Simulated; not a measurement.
# AgPtBr5: a trial structure relaxed, part 2 of 2

Aim: relax AgPtBr5 from this start, TbIn5Rh type (P4/mmm, No. 123), and see where it ends.

DFT PBE, scalar-relativistic, plane waves, PAW. The steps go on from the part before.

### 4 Relaxing again on a mesh for the new cell

File input.yaml:

```yaml
crystal:
  lattice:
    - [4.3741638059, 0.0, 0.0]
    - [0.0, 4.3741638059, 0.0]
    - [0.0, 0.0, 11.9271441521]
  atoms:
    - { symbol: Ag, position: [0.0, 0.0, 0.0] }
    - { symbol: Pt, position: [0.0, 0.0, 0.5] }
    - { symbol: Br, position: [0.5, 0.5, 0.0] }
    - { symbol: Br, position: [0.0, 0.5, 0.3614454316] }
    - { symbol: Br, position: [0.5, 0.0, 0.3614454316] }
    - { symbol: Br, position: [0.0, 0.5, 0.6385545684] }
    - { symbol: Br, position: [0.5, 0.0, 0.6385545684] }
basis:
  ecutwfc: 420
kpoints:
  mp_grid: { grid: [8, 8, 4] }
hamiltonian:
  xc: pbe
scf:
  occupations: { method: gaussian, width: 0.1 }
output:
  forces: true
  stress: true
  eigenvalues: true
relax:
  adjacent_minimum: "off"
  f_tol: 0.01
  max_steps: 80
  cell: { stress_tol: 0.05 }
```

Command:

```console
> dft run input.yaml --threads 1 --pin off --max-ram 2560MiB --backend cpu --events-out ev --progress --plain --runs-dir out
```

Output, cut to the lines that bear on the results:

```text
Warning: RAYON_NUM_THREADS=1 ignored (pool sized by the plan → 1); use --threads N
[...]
Pseudopotentials: kind: paw
Pseudopotential: Ag, paw, valence charge 19, recommended cutoff 420 eV (normal), Ag.paw
Pseudopotential: Pt, paw, valence charge 18, recommended cutoff 420 eV (normal), Pt.paw
Pseudopotential: Br, paw, valence charge 7, recommended cutoff 420 eV (normal), Br.paw
Functional definition: PBE
[...]
Crystal: 7 atoms, lattice volume = 228.206 Å³
Basis set: ecut = 420 eV, 4487 PW (Γ), exchange–correlation on 60×60×160 points (8 copies of the dense FFT grid, shifted against one another)
Bands: 44, of which v1, the nominal top of the filled ones, is band 36 counted from 1 (35 counted from 0)
Symmetry: 16 space group operations
Space group: P4/mmm (ITA 123), of the structure as read, at distance tolerance 6.1e-5 Å
k-points: 45 of 256
[...]
  atom   7  Br     0.00000000     0.00000000     0.00070557
[...]
--- Stress (GPa, compression-positive) ---
       -0.005564       0.000000       0.000000
        0.000000      -0.005564       0.000000
        0.000000       0.000000       0.010761
  P = ⅓ Tr σ = -0.0001 GPa (-0.001 kbar)
--- Band table (eV; the first three rows and the last of 45) ---
[...]
--- Relaxed structure (1 steps of the walk, 1 accepted, 1 SCFs on fresh bases) ---
  F+E_penalty+E_count = -34027.88762170 eV   max|allowed force component| = 7.056e-4 eV/Å   (the final SCF, on the basis selected at the relaxed cell)
  cell:  # Å, volume = 228.2057 Å³
    - [4.3741638059, 0.0, 0.0]
    - [0.0, 4.3741638059, 0.0]
    - [0.0, 0.0, 11.9271441521]
  atoms:
    - { symbol: Ag, position: [0.0, 0.0, 0.0] }
    - { symbol: Pt, position: [0.0, 0.0, 0.5] }
    - { symbol: Br, position: [0.5, 0.5, 0.0] }
    - { symbol: Br, position: [0.0, 0.5, 0.36144543160000003] }
    - { symbol: Br, position: [0.5, 0.0, 0.36144543160000003] }
    - { symbol: Br, position: [0.0, 0.5, 0.6385545684] }
    - { symbol: Br, position: [0.5, 0.0, 0.6385545684] }
```

It took 47 s on 1 thread of Arm Neoverse V2, shared host; peak memory 0.64 GiB.

The steps of the relaxation:

```csv
step,E - E(step 1) (eV/cell),largest force component (eV/Å),pressure (GPa),volume (Å³)
1,0.0000,0.0007,0.00,228.21
2,0.0000,0.0007,0.00,228.21
```

Step 1 is the start. Step 2 repeats the geometry before it on a plane-wave basis chosen anew for that cell, so its energy need not be comparable with the rows above.

|  | before | after | change |
| --- | --- | --- | --- |
| a (Å) | 4.374 | 4.374 | 0.0 % |
| b (Å) | 4.374 | 4.374 | 0.0 % |
| c (Å) | 11.927 | 11.927 | 0.0 % |
| volume (Å³/atom) | 32.60 | 32.60 | 0.0 % |
| shortest distance (Å) | 2.741 | 2.741 | 0.0 % |
| space group (0.01 Å) | P4/mmm | P4/mmm | same |

The run keeps the 16 symmetry operations of the start, so it could not have lowered the symmetry.

### 5 Results

The summary covers parts 1 to 2. Changes of volume or cell count from the first structure of part 1.

Formation energies count from the elements, computed with the same settings in runs not shown here.

| quantity | value |
| --- | --- |
| cell | a = 4.374 Å, b = 4.374 Å, c = 11.927 Å, α = 90.00°, β = 90.00°, γ = 90.00° |
| space group | P4/mmm (No. 123) |
| volume | 32.60 Å³/atom |
| gap on the mesh | none (metal) |
| formation energy from the elements | +0.228 eV/atom |

In words: The space group stayed P4/mmm, and from the first guess the volume went from 26.20 to 32.60 Å³/atom. The formation energy of +0.23 eV/atom is positive, so the elements lie lower than this structure; another structure of the compound can lie lower. Spin-orbit coupling is left out for Pt. Layers here are held mostly by dispersion, which this level lacks, so their spacing and the stiffness across them are unreliable there.
